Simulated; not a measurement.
# F on a Os(110) slab cut from the Fm-3m phase: a line through a two-coordinate scan

Method: DFT LDA, scalar-relativistic, plane waves, PAW.

## (1) Starting point

The structure is orthorhombic, space group Pmm2 (No. 25). The conventional cell has a = 2.689 Å, b = 3.802 Å, c = 20.849 Å, α = 90.00°, β = 90.00°, γ = 90.00°. Around Os (site symmetry mm2) lie 7 Os at 2.69 Å. Around Os (site symmetry mm2) lie 11 Os at 2.50 to 2.69 Å. Around Os (site symmetry mm2) lie 11 Os at 2.60 to 2.69 Å. Os (site symmetry mm2) is surrounded by 7 Os at 2.50 to 2.69 Å and 1 F at 2.57 Å. Around F (site symmetry mm2) lie 1 Os at 2.57 Å.

Structure file:

```
CELL_PARAMETERS angstrom
2.68863 0.00000 0.00000
0.00000 3.80230 0.00000
0.00000 0.00000 20.84911
ATOMIC_POSITIONS crystal
Os 0.50000 0.50000 0.19185
Os 0.00000 0.00000 0.25633
Os 0.50000 0.50000 0.32102
Os 0.00000 0.00000 0.37647
F 0.00000 0.00000 0.49974
```

This is the start of the line's first point, built on a substrate relaxed beforehand with the same method.

## (2) What is varied

Atoms count from 1 in the order of the input.

F is moved along a line over the surface and along the normal, above a rigid substrate.

First coordinate, position of F5 along the diagonal of the surface cell, from above Os4: 8 values from 0.00 to 4.07 Å, periodic. Second coordinate, height of F5 above the plane of Os4: 8 values from 0.41 to 3.77 Å.

Nothing else is relaxed. Points are written as (first, second).

## (3) The run at (0.00 Å, 2.57 Å)

The cell repeats along c, and a dipole correction in the vacuum removes the field between the copies.

input.yaml reads:

```yaml
crystal:
  lattice:
    - [2.6886344692, 0.0, 0.0]
    - [0.0, 3.8023033306, 0.0]
    - [0.0, 0.0, 20.8491122169]
  atoms:
    - { symbol: Os, position: [0.5, 0.5, 0.1918546919] }
    - { symbol: Os, position: [0.0, 0.0, 0.256333084] }
    - { symbol: Os, position: [0.5, 0.5, 0.3210178915] }
    - { symbol: Os, position: [0.0, 0.0, 0.3764722514] }
    - { symbol: F, position: [0.0, 0.0, 0.499738891] }
basis:
  ecutwfc: 420
kpoints:
  mp_grid: { grid: [10, 7, 1] }
hamiltonian:
  xc: lda
scf:
  occupations: { method: gaussian, width: 0.1 }
output:
  forces: true
  eigenvalues: true
efield:
  axis: 3
  dipole_correction: true
  ramp_width: 0.04
```

Launch:

```console
$ dft run input.yaml --threads 1 --pin off --max-ram 3072MiB --backend cpu --events-out ev --progress --plain --runs-dir out
```

What time and memory should one allow on 1 thread of Intel Xeon Platinum 8375C at 2.90GHz (Ice Lake), shared host?

About 16 s, with a peak of 0.49 GiB.
